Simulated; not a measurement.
CH6AlFOSi, SMILES O[SiH]([AlH2])CF, vertical energies of changing the electron count

With the program, Python API.

Interactive session:
```pycon
>>> import dft as az
>>> def energy_of(molecule, charge=0, unpaired=0):
...     calc = (
...         molecule.calculation()
...         .basis(gaussian='def2-SVP')
...         .functional('b3lyp')
...     )
...     if charge:
...         calc = calc.charge(charge)
...     if unpaired:
...         calc = calc.spin('collinear', total=unpaired)
...     return calc.run(threads=1, backend='cpu').report['free_energy_ev']
...
>>> geometry_ang = [
...     ('O', [-1.17, 1.3353, 0.9425]),
...     ('Si', [0.1874, 0.5984, 0.3353]),
...     ('Al', [0.3692, -1.5293, 1.3142]),
...     ('C', [0.1454, 0.4233, -1.5213]),
...     ('F', [-0.0438, 1.6522, -2.1188]),
...     ('H', [-1.9661, 0.8045, 0.6607]),
...     ('H', [1.3998, 1.4125, 0.6722]),
...     ('H', [0.4539, -2.8196, 0.4025]),
...     ('H', [0.5312, -1.6475, 2.9566]),
...     ('H', [-0.8166, -0.198, -1.747]),
...     ('H', [0.9748, -0.0887, -1.8765]),
... ]
>>> molecule = az.Crystal.molecule()
>>> for symbol, xyz in geometry_ang:
...     molecule = molecule.atom(symbol, xyz)
...
>>> parent = energy_of(molecule, 0, 0)
>>> cation = energy_of(molecule, 1, 1)
>>> print(f'E(N)   = {parent:.5f} eV')
E(N)   = -20364.77289 eV
>>> print(f'E(N-1) = {cation:.5f} eV  (1 unpaired)')
E(N-1) = -20355.72292 eV  (1 unpaired)
>>> print(f'vertical ionisation energy {cation - parent:.3f} eV')
vertical ionisation energy 9.050 eV
```

At this unrelaxed geometry removing an electron costs 9.05 eV.

Reading the output:
- Total energies depend on the basis set; only differences at equal settings carry meaning.
- The geometry is a force-field or estimated start, not a minimum of this method, and the basis set is short of its limit. All parts are taken at fixed geometry, without zero-point energy. At an unrelaxed start these energies can be a whole eV from those at the minimum, and a small affinity can change sign.
- b3lyp holds the VWN-RPA fit, as in Gaussian; the form of ORCA and Turbomole is b3lyp5.
- Finished in 13 s on 1 thread of Arm Neoverse V1, on a shared host, peak memory 0.37 GiB.
